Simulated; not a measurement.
# SrW3: one candidate structure

Where does SrW3 go from the start given, BiF3 (D0_3) type (Fm-3m, No. 225)?

Method: DFT PBE, scalar-relativistic, plane waves, PAW.

### Step 1. The system as given

It takes space group Fm-3m (No. 225, cubic). Conventional cell: a = 7.169 Å, b = 7.169 Å, c = 7.169 Å, α = 90.00°, β = 90.00°, γ = 90.00°. Sr (site symmetry m-3m) is surrounded by 8 W at 3.10 Å. Around W (site symmetry m-3m) lie 8 W at 3.10 Å. W (site symmetry -43m) is surrounded by 4 Sr at 3.10 Å and 4 W at 3.10 Å.

Coordinates:

```cif
data_structure
_symmetry_space_group_name_H-M 'P 1'
_symmetry_Int_Tables_number 1
_cell_length_a 5.0693
_cell_length_b 5.0693
_cell_length_c 5.0693
_cell_angle_alpha 60.000
_cell_angle_beta 60.000
_cell_angle_gamma 60.000
_cell_volume 92.11
loop_
_atom_site_label
_atom_site_type_symbol
_atom_site_fract_x
_atom_site_fract_y
_atom_site_fract_z
_atom_site_occupancy
Sr1 Sr 0.00000 0.00000 0.00000 1
W1 W 0.50000 0.50000 0.50000 1
W2 W 0.25000 0.25000 0.25000 1
W3 W 0.75000 0.75000 0.75000 1
```

### Step 2. Probe: one point at the start

File input.yaml:

```yaml
crystal:
  lattice:
    - [0.0, 3.584503063, 3.584503063]
    - [3.584503063, 0.0, 3.584503063]
    - [3.584503063, 3.584503063, 0.0]
  atoms:
    - { symbol: Sr, position: [0.0, 0.0, 0.0] }
    - { symbol: W, position: [0.5, 0.5, 0.5] }
    - { symbol: W, position: [0.25, 0.25, 0.25] }
    - { symbol: W, position: [0.75, 0.75, 0.75] }
basis:
  ecutwfc: 420
kpoints:
  mp_grid: { grid: [4, 4, 4] }
hamiltonian:
  xc: pbe
scf:
  occupations: { method: gaussian, width: 0.1 }
  lower_state_search: "off"
output:
  forces: true
  stress: true
  eigenvalues: true
```

The run is started by

```bash
$ dft run input.yaml --threads 1 --pin off --max-ram 2560MiB --backend cpu --events-out ev --progress --plain --runs-dir out
```

Standard output, shortened:

```text
Warning: RAYON_NUM_THREADS=1 ignored (pool sized by the plan → 1); use --threads N
[...]
Pseudopotentials: kind: paw
Pseudopotential: Sr, paw, valence charge 10, recommended cutoff 420 eV (normal), Sr.paw
Pseudopotential: W, paw, valence charge 14, recommended cutoff 420 eV (normal), W.paw
Functional definition: PBE
[...]
Crystal: 4 atoms, lattice volume = 92.112 Å³
Basis set: ecut = 420 eV, 1807 PW (Γ), exchange–correlation on 72×72×72 points (8 copies of the dense FFT grid, shifted against one another)
Bands: 32, of which v1, the nominal top of the filled ones, is band 26 counted from 1 (25 counted from 0)
Symmetry: 48 space group operations
Space group: Fm-3m (ITA 225), of the structure as read, at distance tolerance 4.5e-5 Å
[...]
SCF converged after 6 iterations
Free energy (F): -34692.178108 eV
[...]
E sigma→0 (E₀):  -34692.163170 eV
Entropy (-TS):   -0.029876 eV (-7.469 meV/atom)
Fermi energy:    13.823971 eV
[...]
--- Forces (eV/Å), atoms counted from 1 ---
  atom   1  Sr    -0.00000000     0.00000000     0.00000000
  atom   2  W      0.00000000    -0.00000000    -0.00000000
  atom   3  W      0.00000000    -0.00000000     0.00000000
  atom   4  W      0.00000000    -0.00000000     0.00000000
[...]
--- Stress (GPa, compression-positive) ---
      -21.424074      -0.000000       0.000000
        0.000000     -21.424074       0.000000
       -0.000000       0.000000     -21.424074
  P = ⅓ Tr σ = -21.4241 GPa (-214.241 kbar)
--- Band table (eV; the first three rows and the last of 8) ---
[...]
```

Wall time 1.6 s (1 thread of Arm Neoverse V2, shared host); peak memory 0.32 GiB.

The probe gives pressure -21.4 GPa, largest force 0.00 eV/Å, gap on this mesh none (metal). With stress or forces this large, a rough relaxation on a coarse mesh goes ahead of the careful one.

### Step 3. Coarse relaxation

input.yaml: that of step 2 with these lines changed.

```diff
@@ -23 +23,6 @@
   eigenvalues: true
+relax:
+  adjacent_minimum: "off"
+  f_tol: 0.04
+  max_steps: 70
+  cell: { stress_tol: 0.4 }
```

The run is started by

```bash
$ dft run input.yaml --threads 1 --pin off --max-ram 2560MiB --backend cpu --events-out ev --progress --plain --runs-dir out
```

Standard output:

```text
Warning: RAYON_NUM_THREADS=1 ignored (pool sized by the plan → 1); use --threads N
Engine: dft, aarch64-unknown-linux-gnu
[... 4 set-up lines as earlier in the session ...]
  parameter kappa = 0.804
  parameter beta = 0.06672455060314922
  exchange = pbe_x(kappa = kappa, mu = beta*pi^2/3)
  correlation = pbe_c(beta = beta)
Crystal: 4 atoms, lattice volume = 92.112 Å³
Basis set: ecut = 420 eV, 1807 PW (Γ), exchange–correlation on 72×72×72 points (8 copies of the dense FFT grid, shifted against one another)
Bands: 32, of which v1, the nominal top of the filled ones, is band 26 counted from 1 (25 counted from 0)
[... 2 set-up lines as earlier in the session ...]
k-points: 8 of 64
Non-local potential: Sr, projectors of the file, l = 0: 3, l = 1: 2, l = 2: 2
Non-local potential: W, projectors of the file, l = 0: 3, l = 1: 2, l = 2: 2, l = 3: 1
PAW form: soft (Blöchl's): semilocal exchange-correlation on the pseudo side does not see the compensation charge
PAW one-centre angular grid: Sr, 110 points (default); XC on 64 Gauss nodes
PAW one-centre angular grid: W, 590 points (default); XC on 64 Gauss nodes
Initial density: superposition of atomic densities (neutral atoms: chi_scale 0, normalization atom), corrected by the library's trained network
Initial wavefunctions: pseudopotential atomic-orbital guess
Functional: x = pbe(κ = 0.804, μ = 0.2195149727645171), c = pbe(β = 0.06672455060314922)
SCF iter   1: F=—  HF=-34692.202909 eV  |F-HF|=—  |Δ(HF+E_count)|=         —  Δρ=1.16e-2  dr2=3.02e-1  ethr=1.77e-3  ⟨swp⟩=6.4  Hψ=1255  notcnv=0
preconditioner: auto → Kerker (q_TF=auto, 2.480 Å⁻¹)  [metal: Δε(μ)=0.072 eV  Ē_g=6.421 eV  σ=0.100 eV  W_gap=0.39  n_scr=26 (ndim 8)  ℏωp=19.7 eV  f_vac=0.000  D(μ)=4.66/eV (n_scr^D=50)]
SCF iter   2: F=—  HF=-34692.182653 eV  |F-HF|=—  |Δ(HF+E_count)|=   2.03e-2  Δρ=5.46e-3  dr2=5.71e-2  ethr=5.80e-4  ⟨swp⟩=1.0  Hψ=320  notcnv=0
SCF iter   3: F=—  HF=-34692.178145 eV  |F-HF|=—  |Δ(HF+E_count)|=   4.51e-3  Δρ=7.76e-4  dr2=3.79e-4  ethr=1.10e-4  ⟨swp⟩=2.0  Hψ=279  notcnv=0
SCF iter   4: F=—  HF=-34692.178120 eV  |F-HF|=—  |Δ(HF+E_count)|=   2.55e-5  Δρ=1.08e-4  dr2=1.97e-5  ethr=7.29e-7  ⟨swp⟩=2.0  Hψ=326  notcnv=0
SCF iter   5: F=—  HF=-34692.178108 eV  |F-HF|=—  |Δ(HF+E_count)|=   1.17e-5  Δρ=3.52e-5  dr2=1.76e-6  ethr=3.78e-8  ⟨swp⟩=2.0  Hψ=328  notcnv=0
SCF iter   6: F=-34692.178108 eV  HF=-34692.178108 eV  |F-HF|=2.52e-8  |Δ(HF+E_count)|=   1.65e-7  Δρ=7.04e-6  dr2=4.67e-8  ethr=1.92e-10  ⟨swp⟩=7.5  Hψ=1342  notcnv=0
SCF 1 converged in 6 iterations: F = -34692.178108 eV  dr2 = 4.67e-8
relax step   1: F+E_penalty+E_count = -34692.17810796 eV  Δ(F+E_penalty+E_count) = +0.000e0 eV  max|allowed force component| = 3.007e-17 eV/Å  Δτ_max = 0.0000 Å  P = -21.424 GPa  Ω = 92.112 Å³  (6 SCF iters, dr2 threshold 1.00e-7 eV, accepted)
Crystal: 4 atoms, lattice volume = 79.287 Å³
Basis set: ecut = 420 eV, 1471 PW (Γ), exchange–correlation on 72×72×72 points (8 copies of the dense FFT grid, shifted against one another)
Initial density: handed on by an earlier stage of this run
Initial wavefunctions: those handed on with the density
iter 1 solved again at ethr=1.07e-4 eV; its pass at ethr=3.10e-3 eV (dr2=5.55e-2 eV) is discarded
SCF iter   1: F=—  HF=-34693.471650 eV  |F-HF|=—  |Δ(HF+E_count)|=         —  Δρ=7.22e-3  dr2=5.75e-2  ethr=1.07e-4  ⟨swp⟩=1.2  Hψ=1371  notcnv=0
preconditioner: auto → none  [insulator: Δε(μ)=0.129 eV  Ē_g=6.963 eV  σ=0.100 eV  W_gap=0.58  n_scr=14 (ndim 8)  ℏωp=21.3 eV  f_vac=0.000  D(μ)=6.14/eV (n_scr^D=64)  ε∞_Penn≈10.3]
SCF iter   2: F=—  HF=-34693.458759 eV  |F-HF|=—  |Δ(HF+E_count)|=   1.29e-2  Δρ=2.94e-3  dr2=2.80e-3  ethr=1.07e-4  ⟨swp⟩=2.0  Hψ=360  notcnv=0
SCF iter   3: F=—  HF=-34693.458807 eV  |F-HF|=—  |Δ(HF+E_count)|=   4.76e-5  Δρ=1.25e-3  dr2=5.11e-4  ethr=5.39e-6  ⟨swp⟩=2.0  Hψ=325  notcnv=0
SCF iter   4: F=—  HF=-34693.458911 eV  |F-HF|=—  |Δ(HF+E_count)|=   1.05e-4  Δρ=1.57e-4  dr2=9.37e-6  ethr=9.82e-7  ⟨swp⟩=2.1  Hψ=333  notcnv=0
SCF iter   5: F=—  HF=-34693.458915 eV  |F-HF|=—  |Δ(HF+E_count)|=   4.06e-6  Δρ=2.26e-5  dr2=3.78e-7  ethr=1.80e-8  ⟨swp⟩=2.0  Hψ=356  notcnv=0
SCF iter   6: F=-34693.458915 eV  HF=-34693.458915 eV  |F-HF|=3.26e-9  |Δ(HF+E_count)|=   7.10e-9  Δρ=4.33e-6  dr2=8.36e-9  ethr=7.28e-10  ⟨swp⟩=4.2  Hψ=1115  notcnv=0
SCF 2 converged in 6 iterations: F = -34693.458915 eV  dr2 = 8.36e-9
relax step   2: F+E_penalty+E_count = -34693.45891548 eV  Δ(F+E_penalty+E_count) = -1.281e0 eV  max|allowed force component| = 5.320e-17 eV/Å  Δτ_max = 0.0000 Å  P = -8.539 GPa  Ω = 79.287 Å³  energy of the carried Pulay correction = +2.447e-3 eV  (6 SCF iters, dr2 threshold 4.00e-7 eV, accepted)
Crystal: 4 atoms, lattice volume = 72.607 Å³
Basis set: ecut = 420 eV, 1411 PW (Γ), exchange–correlation on 72×72×72 points (8 copies of the dense FFT grid, shifted against one another)
iter 1 solved again at ethr=1.60e-5 eV; its pass at ethr=3.10e-3 eV (dr2=8.30e-3 eV) is discarded
SCF iter   1: F=—  HF=-34693.566400 eV  |F-HF|=—  |Δ(HF+E_count)|=         —  Δρ=3.87e-3  dr2=9.60e-3  ethr=1.60e-5  ⟨swp⟩=2.9  Hψ=1545  notcnv=0
preconditioner: auto → Kerker (q_TF=auto, 2.581 Å⁻¹)  [metal: Δε(μ)=0.060 eV  Ē_g=7.277 eV  σ=0.100 eV  W_gap=0.31  n_scr=14 (ndim 8)  ℏωp=22.2 eV  f_vac=0.000  D(μ)=7.43/eV (n_scr^D=112)]
SCF iter   2: F=—  HF=-34693.565227 eV  |F-HF|=—  |Δ(HF+E_count)|=   1.17e-3  Δρ=2.20e-3  dr2=2.93e-3  ethr=1.60e-5  ⟨swp⟩=1.1  Hψ=257  notcnv=0
SCF iter   3: F=—  HF=-34693.564742 eV  |F-HF|=—  |Δ(HF+E_count)|=   4.85e-4  Δρ=2.07e-4  dr2=3.17e-5  ethr=5.63e-6  ⟨swp⟩=2.0  Hψ=350  notcnv=0
SCF iter   4: F=—  HF=-34693.564730 eV  |F-HF|=—  |Δ(HF+E_count)|=   1.24e-5  Δρ=4.80e-5  dr2=2.08e-6  ethr=6.09e-8  ⟨swp⟩=2.0  Hψ=345  notcnv=0
iter 5 did not close the SCF: its close was put off for the readings that it lacked (scf_convergence_deferred on its scf_iter line)
SCF iter   5: F=-34693.564729 eV  HF=-34693.564730 eV  |F-HF|=6.12e-8  |Δ(HF+E_count)|=   3.20e-7  Δρ=1.10e-5  dr2=1.19e-7  ethr=3.99e-9  ⟨swp⟩=2.0  Hψ=361  notcnv=0
SCF iter   6: F=-34693.564730 eV  HF=-34693.564730 eV  |F-HF|=5.11e-9  |Δ(HF+E_count)|=   1.78e-8  Δρ=2.99e-6  dr2=8.40e-9  ethr=2.29e-10  ⟨swp⟩=3.0  Hψ=907  notcnv=0
SCF 3 converged in 6 iterations: F = -34693.564730 eV  dr2 = 8.40e-9
relax step   3: F+E_penalty+E_count = -34693.56472953 eV  Δ(F+E_penalty+E_count) = -1.058e-1 eV  max|allowed force component| = 6.476e-17 eV/Å  Δτ_max = 0.0000 Å  P = +4.523 GPa  Ω = 72.607 Å³  energy of the carried Pulay correction = +3.921e-3 eV  (6 SCF iters, dr2 threshold 4.00e-7 eV, accepted)
Crystal: 4 atoms, lattice volume = 74.789 Å³
Basis set: ecut = 420 eV, 1459 PW (Γ), exchange–correlation on 72×72×72 points (8 copies of the dense FFT grid, shifted against one another)
iter 1 solved again at ethr=2.14e-6 eV; its pass at ethr=3.10e-3 eV (dr2=1.11e-3 eV) is discarded
SCF iter   1: F=—  HF=-34693.591606 eV  |F-HF|=—  |Δ(HF+E_count)|=         —  Δρ=1.33e-3  dr2=1.17e-3  ethr=2.14e-6  ⟨swp⟩=2.0  Hψ=1428  notcnv=0
preconditioner: auto → none  [insulator: Δε(μ)=0.126 eV  Ē_g=7.139 eV  σ=0.100 eV  W_gap=0.51  n_scr=14 (ndim 8)  ℏωp=21.9 eV  f_vac=0.000  D(μ)=6.23/eV (n_scr^D=64)  ε∞_Penn≈10.4]
SCF iter   2: F=—  HF=-34693.591418 eV  |F-HF|=—  |Δ(HF+E_count)|=   1.89e-4  Δρ=5.46e-4  dr2=1.22e-4  ethr=2.14e-6  ⟨swp⟩=2.2  Hψ=328  notcnv=0
SCF iter   3: F=—  HF=-34693.591425 eV  |F-HF|=—  |Δ(HF+E_count)|=   6.87e-6  Δρ=1.04e-4  dr2=5.63e-6  ethr=2.35e-7  ⟨swp⟩=2.4  Hψ=357  notcnv=0
SCF iter   4: F=—  HF=-34693.591425 eV  |F-HF|=—  |Δ(HF+E_count)|=   5.12e-7  Δρ=3.05e-5  dr2=4.74e-7  ethr=1.08e-8  ⟨swp⟩=2.2  Hψ=393  notcnv=0
iter 5 did not close the SCF: its close was put off for the readings that it lacked (scf_convergence_deferred on its scf_iter line)
SCF iter   5: F=-34693.591425 eV  HF=-34693.591425 eV  |F-HF|=3.96e-9  |Δ(HF+E_count)|=   4.21e-8  Δρ=3.44e-6  dr2=7.73e-9  ethr=9.11e-10  ⟨swp⟩=2.0  Hψ=343  notcnv=0
SCF iter   6: F=-34693.591425 eV  HF=-34693.591425 eV  |F-HF|=8.73e-11  |Δ(HF+E_count)|=   1.09e-9  Δρ=8.05e-7  dr2=2.72e-10  ethr=1.49e-11  ⟨swp⟩=1.8  Hψ=742  notcnv=0
SCF 4 converged in 6 iterations: F = -34693.591425 eV  dr2 = 2.72e-10
relax step   4: F+E_penalty+E_count = -34693.59142522 eV  Δ(F+E_penalty+E_count) = -2.670e-2 eV  max|allowed force component| = 4.163e-17 eV/Å  Δτ_max = 0.0000 Å  P = -0.410 GPa  Ω = 74.789 Å³  energy of the carried Pulay correction = +3.422e-3 eV  (6 SCF iters, dr2 threshold 4.00e-7 eV, accepted)
Crystal: 4 atoms, lattice volume = 74.596 Å³
iter 1 solved again at ethr=1.28e-8 eV; its pass at ethr=3.10e-3 eV (dr2=6.64e-6 eV) is discarded
SCF iter   1: F=—  HF=-34693.591717 eV  |F-HF|=—  |Δ(HF+E_count)|=         —  Δρ=1.13e-4  dr2=8.28e-6  ethr=1.28e-8  ⟨swp⟩=3.1  Hψ=1320  notcnv=0
preconditioner: auto → none  [insulator: Δε(μ)=0.122 eV  Ē_g=7.150 eV  σ=0.100 eV  W_gap=0.50  n_scr=14 (ndim 8)  ℏωp=21.9 eV  f_vac=0.000  D(μ)=6.41/eV (n_scr^D=64)  ε∞_Penn≈10.4]
SCF iter   2: F=—  HF=-34693.591716 eV  |F-HF|=—  |Δ(HF+E_count)|=   3.41e-8  Δρ=4.72e-5  dr2=8.15e-7  ethr=1.28e-8  ⟨swp⟩=2.1  Hψ=330  notcnv=0
iter 3 did not close the SCF: its close was put off for the readings that it lacked (scf_convergence_deferred on its scf_iter line)
SCF iter   3: F=-34693.591716 eV  HF=-34693.591717 eV  |F-HF|=2.66e-8  |Δ(HF+E_count)|=   2.36e-8  Δρ=1.03e-5  dr2=5.93e-8  ethr=1.57e-9  ⟨swp⟩=2.5  Hψ=395  notcnv=0
iter 4 did not close the SCF: its close was put off for the readings that it lacked (scf_convergence_deferred on its scf_iter line)
SCF iter   4: F=-34693.591717 eV  HF=-34693.591717 eV  |F-HF|=8.73e-11  |Δ(HF+E_count)|=   1.08e-9  Δρ=2.93e-6  dr2=3.26e-9  ethr=1.14e-10  ⟨swp⟩=2.1  Hψ=365  notcnv=0
iter 5 did not close the SCF: its close was put off for the readings that it lacked (scf_convergence_deferred on its scf_iter line)
SCF iter   5: F=-34693.591717 eV  HF=-34693.591717 eV  |F-HF|=5.82e-11  |Δ(HF+E_count)|=  8.22e-10  Δρ=3.71e-7  dr2=9.89e-11  ethr=6.26e-12  ⟨swp⟩=2.0  Hψ=350  notcnv=0
SCF iter   6: F=-34693.591717 eV  HF=-34693.591717 eV  |F-HF|=1.46e-11  |Δ(HF+E_count)|=    0.00e0  Δρ=8.40e-8  dr2=3.57e-12  ethr=1.00e-12  ⟨swp⟩=1.0  Hψ=544  notcnv=0
SCF 5 converged in 6 iterations: F = -34693.591717 eV  dr2 = 3.57e-12
relax step   5: F+E_penalty+E_count = -34693.59171652 eV  Δ(F+E_penalty+E_count) = -2.913e-4 eV  max|allowed force component| = 9.714e-17 eV/Å  Δτ_max = 0.0000 Å  P = -0.003 GPa  Ω = 74.596 Å³  energy of the carried Pulay correction = +3.466e-3 eV  (6 SCF iters, dr2 threshold 4.00e-7 eV, accepted)
Basis set: ecut = 420 eV, 1459 PW (Γ), exchange–correlation on 64×64×64 points (8 copies of the dense FFT grid, shifted against one another)
Initial wavefunctions: pseudopotential atomic-orbital guess (no wavefunctions were taken with the density)
iter 1 solved again at ethr=5.72e-8 eV; its pass at ethr=3.10e-3 eV (dr2=2.98e-5 eV) is discarded
SCF iter   1: F=—  HF=-34693.589112 eV  |F-HF|=—  |Δ(HF+E_count)|=         —  Δρ=3.50e-4  dr2=1.20e-5  ethr=5.72e-8  ⟨swp⟩=3.9  Hψ=1974  notcnv=0
preconditioner: auto → none  [insulator: Δε(μ)=0.122 eV  Ē_g=7.150 eV  σ=0.100 eV  W_gap=0.50  n_scr=14 (ndim 8)  ℏωp=21.9 eV  f_vac=0.000  D(μ)=6.40/eV (n_scr^D=64)  ε∞_Penn≈10.4]
SCF iter   2: F=—  HF=-34693.589124 eV  |F-HF|=—  |Δ(HF+E_count)|=   1.23e-5  Δρ=1.71e-4  dr2=2.65e-6  ethr=2.31e-8  ⟨swp⟩=1.5  Hψ=339  notcnv=0
SCF iter   3: F=—  HF=-34693.589127 eV  |F-HF|=—  |Δ(HF+E_count)|=   3.42e-6  Δρ=1.01e-5  dr2=3.46e-8  ethr=5.09e-9  ⟨swp⟩=2.5  Hψ=461  notcnv=0
SCF iter   4: F=—  HF=-34693.589127 eV  |F-HF|=—  |Δ(HF+E_count)|=   4.52e-9  Δρ=2.24e-6  dr2=3.25e-9  ethr=6.66e-11  ⟨swp⟩=2.0  Hψ=435  notcnv=0
iter 5 did not close the SCF: its close was put off for the readings that it lacked (scf_convergence_deferred on its scf_iter line)
SCF iter   5: F=-34693.589127 eV  HF=-34693.589127 eV  |F-HF|=1.60e-10  |Δ(HF+E_count)|=  5.97e-10  Δρ=5.44e-7  dr2=2.21e-10  ethr=6.24e-12  ⟨swp⟩=2.2  Hψ=387  notcnv=0
SCF iter   6: F=-34693.589127 eV  HF=-34693.589127 eV  |F-HF|=1.46e-11  |Δ(HF+E_count)|=  4.37e-11  Δρ=1.38e-7  dr2=5.78e-12  ethr=1.00e-12  ⟨swp⟩=2.2  Hψ=766  notcnv=0
SCF 6 converged in 6 iterations: F = -34693.589127 eV  dr2 = 5.78e-12
relax step   6: F+E_penalty+E_count = -34693.58912728 eV  Δ(F+E_penalty+E_count) = +2.589e-3 eV  max|allowed force component| = 2.024e-17 eV/Å  Δτ_max = 0.0000 Å  P = -0.025 GPa  Ω = 74.596 Å³  stress off target by 2.54e-2 GPa  SCF on the basis re-selected at this cell (its energy is not comparable with the rows above)  (6 SCF iters)
basis re-selected at this cell: Δ(F+E_penalty+E_count) = +2.589e-3 eV, ΔP = -0.022 GPa vs the last step (what re-selecting the basis moved, of the pressure what is left beyond the Pulay correction that the steps carried, after the strain that the cell walked since its last selection, with what the two solves' SCF thresholds leave and, on support functions, any second-order correction that the steps lacked; it is no measure of the basis error at this ecutwfc). The dense FFT grid was sized anew with the basis: this SCF ran on 32×32×32 points, the steps before it on 36×36×36, so part of this shift can come from that change (see relax.cell in the input reference). This SCF's stress stands 2.54e-2 GPa from its target on what of the cell is left free (relax.cell.stress_tol is 4.00e-1 GPa) and its largest allowed force component is 2.02e-17 eV/Å (relax.f_tol is 4.00e-2 eV/Å): within both
SCF converged after 6 iterations
Free energy (F): -34693.589127 eV
Harris-Foulkes:  -34693.589127 eV  (|F-HF|=1.46e-11)
Internal energy: -34693.557125 eV  (E = F + TS)
E sigma→0 (E₀):  -34693.573126 eV
Entropy (-TS):   -0.032002 eV (-8.000 meV/atom)
Fermi energy:    17.830544 eV
--- Per-component energies (eV) ---
  E_band       = -404.066711
  E_kinetic    = 1593.914901
  E_local      = -2670.078641  (includes V_loc(G=0)·N_el)
  E_nonlocal   = 208.285088
  E_hartree    = 877.473635
  E_xc         = -971.970323
  E_vxc        = -875.918798  (∫ρ·V_xc dr)
  E_paw        = -28382.209057  (= ΣΔE_a)
  E_vpaw       = -415.216396  (= ΣTr[D̂ρ^β])
  E_aug_tail   = -0.000178  (compensation charges beyond the density's cutoff)
  E_ewald      = -5348.972549
  E_smearing   = -0.032002  (= −TS)
  E_closure    = 0.000000  (closes the sum)
  Σ components = -34693.589127   (vs F -34693.589127, Δ=0.00e0)
--- Forces (eV/Å), atoms counted from 1 ---
  atom   1  Sr    -0.00000000     0.00000000     0.00000000
  atom   2  W      0.00000000     0.00000000    -0.00000000
  atom   3  W     -0.00000000     0.00000000    -0.00000000
  atom   4  W     -0.00000000    -0.00000000     0.00000000
  max |Σ_I F_I| component: 2.78e-17 eV/Å
--- Stress (GPa, compression-positive) ---
       -0.025395      -0.000000       0.000000
        0.000000      -0.025395      -0.000000
        0.000000      -0.000000      -0.025395
  P = ⅓ Tr σ = -0.0254 GPa (-0.254 kbar)
--- Band table (eV; the first three rows and the last of 8) ---
  k-point 0: bands = ["-55.8904", "-55.8709", "-55.6653", "-20.1856", "-20.1856", "-20.1856", "-20.1703", "-20.1703", "-20.1703", "-19.7602", "-19.7602", "-19.7602", "-15.8275", "1.7294", "1.7294", "1.7294", "10.6611", "13.9385", "13.9385", "16.2728", "16.2728", "16.2728", "16.6333", "16.6333", "16.6333", "18.4804", "18.4804", "18.4804", "20.3645", "20.3645", "20.7563", "20.7563"]
  k-point 1: bands = ["-55.8859", "-55.8726", "-55.6681", "-20.2405", "-20.2322", "-20.2322", "-20.1353", "-20.1353", "-20.1030", "-19.7857", "-19.7487", "-19.7487", "-15.8077", "1.6647", "1.7308", "1.7308", "11.6835", "14.5752", "14.5752", "15.2191", "15.9759", "15.9759", "16.1968", "16.7606", "16.7606", "17.9734", "17.9734", "18.8477", "20.1860", "20.1860", "20.7112", "20.8355"]
  k-point 2: bands = ["-55.8788", "-55.8768", "-55.6710", "-20.2564", "-20.2564", "-20.2307", "-20.1226", "-20.1226", "-20.1224", "-19.7880", "-19.7373", "-19.7373", "-15.7895", "1.6130", "1.7326", "1.7326", "13.5584", "14.2615", "15.5119", "15.6434", "15.6434", "16.0310", "16.0310", "16.4902", "16.4902", "16.9584", "16.9584", "17.0322", "20.1517", "20.1517", "20.9491", "20.9491"]
  k-point 7: bands = ["-55.8768", "-55.8768", "-55.6731", "-20.3606", "-20.2257", "-20.2257", "-20.1913", "-20.0523", "-20.0520", "-19.7730", "-19.7730", "-19.7245", "-15.7811", "1.6789", "1.6789", "1.7521", "13.6094", "14.0258", "14.0258", "15.2328", "16.1927", "16.4287", "16.4287", "17.1461", "17.1461", "17.5294", "17.6330", "17.8196", "19.9976", "20.0277", "20.0277", "20.3856"]
--- Relaxed structure (5 steps of the walk, 5 accepted, 1 SCFs on fresh bases) ---
  F+E_penalty+E_count = -34693.58912728 eV   max|allowed force component| = 2.024e-17 eV/Å   (the final SCF, on the basis selected at the relaxed cell)
  cell:  # Å, volume = 74.5964 Å³
    - [-1.0785867602681438e-33, 3.341149166240179, 3.341149166240179]
    - [3.341149166240179, 5.831812586881579e-35, 3.341149166240179]
    - [3.341149166240179, 3.341149166240179, -1.0095205840174387e-33]
  atoms:
    - { symbol: Sr, position: [-1.1216350144802322e-34, 1.1758540780213007e-34, 1.1258326193995406e-34] }
    - { symbol: W, position: [0.49999999999999994, 0.49999999999999994, 0.49999999999999994] }
    - { symbol: W, position: [0.24999999999999997, 0.24999999999999997, 0.24999999999999997] }
    - { symbol: W, position: [0.75, 0.75, 0.75] }
```

Run time: 9.9 s. Hardware: 1 thread of Arm Neoverse V2, shared host; peak memory 0.34 GiB.

Relaxation path:

| step | E - E(step 1) (eV/cell) | largest force component (eV/Å) | pressure (GPa) | volume (Å³) |
| --- | --- | --- | --- | --- |
| 1 | 0.0000 | 0.0000 | -21.42 | 92.11 |
| 2 | -1.2808 | 0.0000 | -8.54 | 79.29 |
| 3 | -1.3866 | 0.0000 | 4.52 | 72.61 |
| 4 | -1.4133 | 0.0000 | -0.41 | 74.79 |
| 5 | -1.4136 | 0.0000 | 0.00 | 74.60 |
| 6 | -1.4110 | 0.0000 | -0.03 | 74.60 |

Step 1 is the start. Step 6 repeats the geometry before it on a plane-wave basis chosen anew for that cell, so its energy need not be comparable with the rows above.

Lengths and angles in the start's conventional setting:

|  | before | after | change |
| --- | --- | --- | --- |
| a (Å) | 7.169 | 6.682 | -6.8 % |
| b (Å) | 7.169 | 6.682 | -6.8 % |
| c (Å) | 7.169 | 6.682 | -6.8 % |
| volume (Å³/atom) | 23.03 | 18.65 | -19.0 % |
| shortest distance (Å) | 3.104 | 2.894 | -6.8 % |
| space group (0.01 Å) | Fm-3m | Fm-3m | same |

Forces and stress were held to the start's 48 operations: a distortion of lower symmetry was not tested.

(Part 1 of 3 ends here.)
